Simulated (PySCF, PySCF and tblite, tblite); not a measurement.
# C6H8O2: a path driven as rotation about a bond, and NMR exchange

Aim: the barrier and rate of rotation about a bond in C6H8O2 (`C=C/C(O)=C/C(C)=O`), and what it does to NMR lines.

Programs: PySCF 2.14.0 with density-fitted response routines of our own, and tblite 0.8.0. All values are computed, except where a source is named. Atoms count from 0 throughout.

## 1. The starting structure

16 atoms, charge 0, multiplicity 1; geometry from: force field or distance geometry start.

Bonds of the start (Å): C0–C1 1.36, C0–H8 1.08, C0–H9 1.09, C1–C2 1.44, C1–H10 1.08, C2–C4 1.35, C2–O3 1.36, C4–C5 1.49, C4–H12 1.08, C5–C6 1.50, C5–O7 1.23, C6–H13 1.09, C6–H14 1.10, C6–H15 1.09, O3–H11 0.99.

## 2. GFN2-xTB relaxation, start minimum

Job settings and geometry (Å):

```
{"job": {"xc": "GFN2-xTB", "basis": "xTB", "kind": "relax"}, "charge": 0, "multiplicity": 1}
C      3.239500     0.015200     0.334500
C      2.101500     0.307700    -0.344700
C      0.782800    -0.115000     0.060700
O      0.717200    -0.847600     1.209900
C     -0.311500     0.210900    -0.658900
C     -1.684300    -0.210600    -0.270100
C     -2.821900     0.207200    -1.157400
O     -1.849400    -0.886700     0.747100
H      4.199800     0.361000    -0.020100
H      3.213000    -0.566000     1.256300
H      2.191100     0.890000    -1.247400
H     -0.226000    -1.089300     1.388400
H     -0.231800     0.798600    -1.564400
H     -2.523800     1.008200    -1.835000
H     -3.646300     0.580500    -0.529200
H     -3.157400    -0.655300    -1.727500
```

Launch:

```console
$ OMP_NUM_THREADS=1 python ens_run.py task.json out
```

One launch serves the whole session.

Log:

```text
step      E/eV     max force
  0    -680.44301    1.914
  1    -680.51998    1.295
  2    -680.54229    0.287
  3    -680.54813    0.230
  4    -680.55478    0.191
  5    -680.55844    0.156
  6    -680.56095    0.132
  7    -680.56357    0.115
  8    -680.56526    0.092
  9    -680.56658    0.115
 10    -680.56777    0.090
 11    -680.56878    0.087
 12    -680.56935    0.052
 13    -680.56961    0.053
 14    -680.56979    0.034
 15    -680.56991    0.029
 16    -680.56999    0.025
 17    -680.57007    0.024
 18    -680.57018    0.029
 19    -680.57032    0.036
 20    -680.57046    0.038
 21    -680.57059    0.035
 22    -680.57074    0.036
 23    -680.57093    0.043
 24    -680.57115    0.046
 25    -680.57133    0.036
 26    -680.57148    0.038
 27    -680.57163    0.032
 28    -680.57176    0.030
 29    -680.57186    0.023
 30    -680.57193    0.023
 31    -680.57199    0.022
 32    -680.57205    0.019
 33    -680.57211    0.022
 34    -680.57218    0.020
 35    -680.57226    0.030
 36    -680.57237    0.030
 37    -680.57249    0.034
 38    -680.57261    0.029
 39    -680.57273    0.027
 40    -680.57287    0.036
 41    -680.57310    0.039
 42    -680.57353    0.049
 43    -680.57419    0.079
 44    -680.57502    0.096
 45    -680.57597    0.128
 46    -680.57840    0.182
 47    -680.58017    0.120
 48    -680.58066    0.254
 49    -680.58296    0.058
 50    -680.58347    0.061
 51    -680.58413    0.088
 52    -680.58467    0.064
 53    -680.58535    0.053
 54    -680.58594    0.066
 55    -680.58664    0.073
 56    -680.58730    0.063
 57    -680.58667    0.206
 58    -680.58821    0.052
 59    -680.58861    0.049
 60    -680.58944    0.093
 61    -680.58983    0.040
 62    -680.59008    0.038
 63    -680.59041    0.038
 64    -680.59049    0.021
 65    -680.59058    0.017
 66    -680.59067    0.016
 67    -680.59072    0.017
 68    -680.59077    0.018
 69    -680.59081    0.015
 70    -680.59085    0.013
 71    -680.59088    0.014
 72    -680.59092    0.018
 73    -680.59096    0.019
 74    -680.59100    0.015
 75    -680.59103    0.011
 76    -680.59104    0.013
 77    -680.59105    0.010
 78    -680.59106    0.010
 79    -680.59108    0.009
 80    -680.59109    0.007
 81    -680.59109    0.005
 82    -680.59110    0.007
 83    -680.59110    0.005
 84    -680.59111    0.004
 85    -680.59111    0.004
 86    -680.59111    0.004
 87    -680.59111    0.003
 88    -680.59112    0.003
 89    -680.59112    0.004
 90    -680.59112    0.004
 91    -680.59112    0.004
 92    -680.59113    0.005
 93    -680.59113    0.005
 94    -680.59113    0.004
 95    -680.59114    0.005
 96    -680.59114    0.005
 97    -680.59114    0.005
 98    -680.59115    0.003
 99    -680.59115    0.003
```

Hardware: 1 thread of Arm Neoverse V2, shared host.

Relaxing gained 0.148 eV and moved the atoms by 0.32 Å on average (rms).

## 3. Relaxed scan, rotation

Job settings and geometry (Å):

```
{"job": {"xc": "GFN2-xTB", "basis": "xTB", "coordinate": [["t", [2, 4, 5, 6], 0.25], ["t", [2, 4, 5, 7], 0.25], ["t", [12, 4, 5, 6], 0.25], ["t", [12, 4, 5, 7], 0.25]], "kind": "drive"}, "charge": 0, "multiplicity": 1}
C      3.214601    -0.032971     0.302509
C      2.115635     0.237387    -0.393545
C      0.777167    -0.100777     0.076633
O      0.692669    -0.690994     1.259615
C     -0.330445     0.179944    -0.676070
C     -1.650885    -0.158089    -0.215016
C     -2.790764     0.196173    -1.134237
O     -1.850855    -0.708638     0.870452
H      4.195397     0.221159    -0.059804
H      3.152368    -0.521271     1.260380
H      2.161125     0.726127    -1.355950
H     -0.277526    -0.856754     1.433895
H     -0.222492     0.659913    -1.633384
H     -2.797661     1.269463    -1.313590
H     -3.735121    -0.105178    -0.689272
H     -2.660813    -0.306551    -2.090540
```

Log:

```text
point  coordinate     E/eV
  0    -75.600     -680.54895
  1    -61.200     -680.43965
  2    -46.400     -680.27769
  3    -31.200     -680.11339
  4    -15.600     -680.00698
  5     -0.100     -679.95273
  6     15.300     -679.96202
  7     30.400     -679.99998
  8     45.600     -680.05460
  9     60.400     -680.10163
 10     75.300     -680.12652
 11     90.100     -680.13365
```

The highest point is number 5, 13.7 kcal/mol above the first.

## 4. Nudged elastic band, leg 1

Changed since step 3:

```diff
@@ -1,2 +1,2 @@
-{"job": {"xc": "GFN2-xTB", "basis": "xTB", "coordinate": [["t", [2, 4, 5, 6], 0.25], ["t", [2, 4, 5, 7], 0.25], ["t", [12, 4, 5, 6], 0.25], ["t", [12, 4, 5, 7], 0.25]], "kind": "drive"}, "charge": 0, "multiplicity": 1}
+{"job": {"xc": "GFN2-xTB", "basis": "xTB", "kind": "neb"}, "charge": 0, "multiplicity": 1}
 C      3.214601    -0.032971     0.302509
```

Log:

```text
image   E - E0 / eV
  0       0.0000
  1       0.1547
  2       0.5315
  3       0.6400
  4       0.5527
  5       0.4810
  6       0.4563
```

Hardware: 1 thread of Arm Neoverse V2, shared host.

The highest point is number 3, 14.8 kcal/mol above the first.

## 5. Saddle search, leg 1

Job settings and geometry (Å):

```
{"job": {"xc": "GFN2-xTB", "basis": "xTB", "kind": "saddle"}, "charge": 0, "multiplicity": 1}
C      3.082761    -0.331948     0.336434
C      2.030517     0.352010    -0.094045
C      0.651926     0.021782     0.251304
O      0.491157    -1.174712     0.879067
C     -0.362504     0.853408    -0.026419
C     -1.798358     0.578861     0.261883
C     -2.459983    -0.319795    -0.759172
O     -2.393862     1.056093     1.195382
H      4.086027    -0.059711     0.058204
H      2.965032    -1.181760     0.986353
H      2.145513     1.212523    -0.737175
H     -0.417910    -1.272832     1.185543
H     -0.156821     1.820168    -0.456981
H     -2.650768     0.280985    -1.648269
H     -3.407953    -0.697305    -0.383720
H     -1.804774    -1.137767    -1.048389
```

Log:

```text
step      E/eV     max force
  0    -679.95116   0.0321
  1    -679.95348   0.1074
  2    -679.95276   0.0284
  3    -679.95393   0.0387
  4    -679.95467   0.0812
  5    -679.95440   0.0247
  6    -679.95491   0.0125
  7    -679.95519   0.0495
  8    -679.95510   0.0058
  9    -679.95526   0.0157
 10    -679.95534   0.0181
 11    -679.95537   0.0022
lowest wavenumbers (cm-1): -95.4 71.6 112.0 126.8 143.4 250.9
```

Hardware: 1 thread of Arm Neoverse V2, shared host.

Point group C1; 1 imaginary mode, 95i cm⁻¹, carried by O7, O3, C6. Steps downhill from it reached both ends.

## 6. Shieldings, start: PBE0/pcSseg-1 in benzene

Job settings and geometry (Å):

```
{"job": {"kind": "nmr", "xc": "PBE0", "basis": "pcSseg-1", "solvent": "benzene", "pop": false}, "charge": 0, "multiplicity": 1}
C      3.214601    -0.032971     0.302509
C      2.115635     0.237387    -0.393545
C      0.777167    -0.100777     0.076633
O      0.692669    -0.690994     1.259615
C     -0.330445     0.179944    -0.676070
C     -1.650885    -0.158089    -0.215016
C     -2.790764     0.196173    -1.134237
O     -1.850855    -0.708638     0.870452
H      4.195397     0.221159    -0.059804
H      3.152368    -0.521271     1.260380
H      2.161125     0.726127    -1.355950
H     -0.277526    -0.856754     1.433895
H     -0.222492     0.659913    -1.633384
H     -2.797661     1.269463    -1.313590
H     -3.735121    -0.105178    -0.689272
H     -2.660813    -0.306551    -2.090540
```

Log:

```text
coarse grid: 13648 points
cycle   1  E = -383.1879576847  dE =  1.278e+00  |g| = 8.948e-01  |ddm| = 3.658e+00
cycle   2  E = -382.8806892678  dE =  3.073e-01  |g| = 1.554e+00  |ddm| = 2.099e+00
cycle   3  E = -383.3292015592  dE = -4.485e-01  |g| = 2.320e-01  |ddm| = 1.612e+00
cycle   4  E = -383.3404195379  dE = -1.122e-02  |g| = 6.238e-02  |ddm| = 2.259e-01
cycle   5  E = -383.3409840990  dE = -5.646e-04  |g| = 2.676e-02  |ddm| = 5.475e-02
cycle   6  E = -383.3411218129  dE = -1.377e-04  |g| = 5.942e-03  |ddm| = 2.356e-02
cycle   7  E = -383.3411277254  dE = -5.913e-06  |g| = 2.295e-03  |ddm| = 5.744e-03
final grid: 132640 points
cycle   8  E = -383.4074412505  dE = -2.191e-05  |g| = 1.449e-02  |ddm| = 3.702e-02
cycle   9  E = -383.4073464848  dE =  9.477e-05  |g| = 2.649e-02  |ddm| = 3.167e-02
cycle  10  E = -383.4074816430  dE = -1.352e-04  |g| = 2.067e-03  |ddm| = 2.190e-02
cycle  11  E = -383.4074825044  dE = -8.614e-07  |g| = 4.418e-04  |ddm| = 1.756e-03
cycle  12  E = -383.4074825338  dE = -2.939e-08  |g| = 1.764e-04  |ddm| = 4.396e-04
cycle  13  E = -383.4074825396  dE = -5.838e-09  |g| = 4.974e-05  |ddm| = 1.749e-04
cycle  14  E = -383.4074825402  dE = -5.571e-10  |g| = 1.364e-05  |ddm| = 5.436e-05
converged SCF energy = -383.4074825402

GIAO shielding tensors (ppm)
atom      isotropic    diamagn.    paramagn.     s11        s22        s33       span
  0 C       51.170     252.472    -201.302    -70.893     45.204    179.198    250.090
  1 C       46.719     255.619    -208.901    -67.272     63.892    143.536    210.808
  2 C        9.633     252.098    -242.466    -82.269      0.394    110.773    193.042
  3 O      182.605     396.487    -213.882     34.881    174.828    338.105    303.224
  4 C       81.678     262.777    -181.100     -9.589    109.117    145.504    155.093
  5 C      -21.333     248.288    -269.620    -93.773    -73.582    103.357    197.130
  6 C      154.753     250.943     -96.190    132.901    140.311    191.047     58.146
  7 O     -169.342     406.613    -575.955   -561.801   -281.526    335.299    897.100
  8 H       25.449      27.127      -1.678     22.715     25.118     28.514      5.799
  9 H       24.867      30.885      -6.018     21.428     23.584     29.590      8.162
 10 H       25.366      31.747      -6.381     23.487     23.555     29.054      5.567
 11 H       17.576      32.773     -15.197      4.482     16.019     32.227     27.745
 12 H       26.151      36.633     -10.482     23.391     24.217     30.844      7.453
 13 H       29.196      29.050       0.146     25.996     28.614     32.978      6.982
 14 H       29.744      27.743       2.001     26.334     28.216     34.683      8.349
 15 H       29.198      28.812       0.386     25.992     28.631     32.972      6.981
```

Wall time 19 s (1 thread of Arm Neoverse V2, shared host); peak memory 0.88 GiB.

Key values: HOMO -6.95 eV, LUMO -1.92 eV; dipole 3.42 D.

## 7. Shieldings, saddle of leg 1: PBE0/pcSseg-1 in benzene

Job settings and geometry (Å):

```
{"job": {"kind": "nmr", "xc": "PBE0", "basis": "pcSseg-1", "solvent": "benzene", "pop": false}, "charge": 0, "multiplicity": 1}
C      3.073000    -0.359125     0.279461
C      2.033741     0.396889    -0.051091
C      0.655929     0.065346     0.292790
O      0.500689    -1.109951     0.962525
C     -0.371312     0.860390    -0.037302
C     -1.799962     0.550718     0.261416
C     -2.458174    -0.325723    -0.779118
O     -2.380551     0.961533     1.235113
H      4.078972    -0.089759     0.009136
H      2.939052    -1.272480     0.832829
H      2.159087     1.316086    -0.604651
H     -0.409470    -1.201041     1.267815
H     -0.191574     1.800976    -0.531930
H     -2.503087     0.222014    -1.718904
H     -3.464797    -0.595648    -0.469668
H     -1.861543    -1.220227    -0.948421
```

Log:

```text
coarse grid: 13648 points
cycle   1  E = -383.1354698822  dE =  1.258e+00  |g| = 9.368e-01  |ddm| = 3.642e+00
cycle   2  E = -382.7662827979  dE =  3.692e-01  |g| = 1.689e+00  |ddm| = 2.418e+00
cycle   3  E = -383.2931957902  dE = -5.269e-01  |g| = 2.374e-01  |ddm| = 1.822e+00
cycle   4  E = -383.3050883689  dE = -1.189e-02  |g| = 6.915e-02  |ddm| = 2.233e-01
cycle   5  E = -383.3059314818  dE = -8.431e-04  |g| = 2.531e-02  |ddm| = 6.096e-02
cycle   6  E = -383.3060756296  dE = -1.441e-04  |g| = 5.203e-03  |ddm| = 2.177e-02
cycle   7  E = -383.3060808338  dE = -5.204e-06  |g| = 2.340e-03  |ddm| = 5.214e-03
final grid: 132640 points
cycle   8  E = -383.3754546380  dE = -2.275e-05  |g| = 1.395e-02  |ddm| = 3.570e-02
cycle   9  E = -383.3753710490  dE =  8.359e-05  |g| = 2.538e-02  |ddm| = 2.967e-02
cycle  10  E = -383.3754919264  dE = -1.209e-04  |g| = 2.655e-03  |ddm| = 2.048e-02
cycle  11  E = -383.3754934195  dE = -1.493e-06  |g| = 4.106e-04  |ddm| = 2.075e-03
cycle  12  E = -383.3754934528  dE = -3.329e-08  |g| = 1.621e-04  |ddm| = 4.360e-04
cycle  13  E = -383.3754934589  dE = -6.038e-09  |g| = 5.569e-05  |ddm| = 1.672e-04
cycle  14  E = -383.3754934595  dE = -6.065e-10  |g| = 1.080e-05  |ddm| = 5.523e-05
converged SCF energy = -383.3754934595

GIAO shielding tensors (ppm)
atom      isotropic    diamagn.    paramagn.     s11        s22        s33       span
  0 C       61.398     252.553    -191.155    -53.463     60.259    177.397    230.860
  1 C       47.943     255.425    -207.482    -66.535     64.953    145.412    211.947
  2 C       29.078     252.122    -223.044    -68.202     37.679    117.757    185.959
  3 O      223.284     393.968    -170.684    156.591    229.238    284.022    127.431
  4 C       73.177     263.978    -190.801     -3.101     97.744    124.888    127.989
  5 C      -27.528     249.270    -276.797   -112.450    -69.407     99.273    211.723
  6 C      149.795     253.013    -103.218    125.698    132.325    191.361     65.663
  7 O     -381.557     398.656    -780.214  -1038.658   -439.862    333.849   1372.507
  8 H       25.934      27.369      -1.435     23.467     25.384     28.952      5.485
  9 H       25.473      31.062      -5.588     22.254     24.005     30.161      7.907
 10 H       25.412      31.563      -6.151     23.562     23.919     28.754      5.192
 11 H       27.123      34.689      -7.566     19.632     26.428     35.310     15.679
 12 H       26.452      34.739      -8.288     25.032     26.083     28.239      3.207
 13 H       29.051      29.245      -0.194     26.117     28.537     32.500      6.384
 14 H       29.569      28.633       0.936     26.569     27.281     34.857      8.287
 15 H       29.082      31.496      -2.413     26.315     30.066     30.866      4.551
```

Run time: 19 s. Hardware: 1 thread of Arm Neoverse V2, shared host; peak memory 0.91 GiB.

This run: HOMO -6.70 eV, LUMO -1.02 eV; dipole 2.68 D.

## 8. Shieldings, end: PBE0/pcSseg-1 in benzene

Job settings and geometry (Å):

```
{"job": {"kind": "nmr", "xc": "PBE0", "basis": "pcSseg-1", "solvent": "benzene", "pop": false}, "charge": 0, "multiplicity": 1}
C      3.023501    -0.427340     0.152873
C      2.030427     0.438650    -0.018486
C      0.636679     0.039188    -0.185180
O      0.439605    -1.290178    -0.150118
C     -0.318724     0.986595    -0.355616
C     -1.759343     0.884310    -0.542885
C     -2.430874    -0.480150    -0.584482
O     -2.430247     1.891239    -0.668367
H      4.042430    -0.103384     0.272463
H      2.838816    -1.487715     0.177680
H      2.214004     1.502284    -0.043068
H     -0.495561    -1.500101    -0.263168
H      0.017959     2.013794    -0.355351
H     -3.496713    -0.325855    -0.741730
H     -2.301948    -1.006247     0.361480
H     -2.049460    -1.077179    -1.412826
```

Log:

```text
coarse grid: 13648 points
cycle   1  E = -383.1467961274  dE =  1.280e+00  |g| = 9.436e-01  |ddm| = 3.692e+00
cycle   2  E = -382.7299019683  dE =  4.169e-01  |g| = 1.731e+00  |ddm| = 3.217e+00
cycle   3  E = -383.3078193875  dE = -5.779e-01  |g| = 2.493e-01  |ddm| = 2.586e+00
cycle   4  E = -383.3202651582  dE = -1.245e-02  |g| = 7.652e-02  |ddm| = 2.678e-01
cycle   5  E = -383.3211209533  dE = -8.558e-04  |g| = 2.955e-02  |ddm| = 7.562e-02
cycle   6  E = -383.3212932661  dE = -1.723e-04  |g| = 6.767e-03  |ddm| = 2.650e-02
cycle   7  E = -383.3213014105  dE = -8.144e-06  |g| = 2.814e-03  |ddm| = 7.213e-03
final grid: 132640 points
cycle   8  E = -383.3881310349  dE = -2.354e-05  |g| = 1.506e-02  |ddm| = 4.347e-02
cycle   9  E = -383.3880176737  dE =  1.134e-04  |g| = 2.867e-02  |ddm| = 3.705e-02
cycle  10  E = -383.3881748990  dE = -1.572e-04  |g| = 2.069e-03  |ddm| = 2.640e-02
cycle  11  E = -383.3881757524  dE = -8.534e-07  |g| = 4.559e-04  |ddm| = 1.987e-03
cycle  12  E = -383.3881757846  dE = -3.216e-08  |g| = 1.809e-04  |ddm| = 4.827e-04
cycle  13  E = -383.3881757915  dE = -6.879e-09  |g| = 4.715e-05  |ddm| = 1.906e-04
cycle  14  E = -383.3881757920  dE = -5.469e-10  |g| = 1.123e-05  |ddm| = 5.621e-05
converged SCF energy = -383.3881757920

GIAO shielding tensors (ppm)
atom      isotropic    diamagn.    paramagn.     s11        s22        s33       span
  0 C       54.515     252.804    -198.288    -62.937     48.979    177.504    240.442
  1 C       45.220     255.858    -210.638    -67.422     62.379    140.703    208.126
  2 C       19.391     252.634    -233.244    -78.384     20.669    115.888    194.272
  3 O      193.205     394.718    -201.512    104.968    172.112    302.535    197.568
  4 C       73.254     259.041    -185.788      8.248     90.061    121.451    113.203
  5 C       -9.952     246.734    -256.687    -90.227    -44.842    105.213    195.440
  6 C      155.088     255.432    -100.344    133.354    142.177    189.735     56.381
  7 O     -312.587     397.653    -710.240   -876.897   -353.568    292.703   1169.600
  8 H       25.606      27.183      -1.577     23.181     25.048     28.590      5.408
  9 H       25.093      31.171      -6.078     21.835     23.744     29.702      7.867
 10 H       25.251      31.549      -6.298     23.168     23.748     28.837      5.669
 11 H       24.999      35.626     -10.627     16.136     23.410     35.451     19.315
 12 H       26.389      34.764      -8.375     23.387     25.605     30.175      6.788
 13 H       29.178      28.081       1.097     25.790     27.445     34.298      8.508
 14 H       29.268      31.798      -2.530     25.884     29.693     32.228      6.344
 15 H       29.265      31.023      -1.758     25.875     29.725     32.196      6.321
```

It took 19 s on 1 thread of Arm Neoverse V2, shared host; peak memory 0.91 GiB.

In short: HOMO -6.99 eV, LUMO -1.86 eV; dipole 3.79 D.

(Continued in part 2 of 2.)
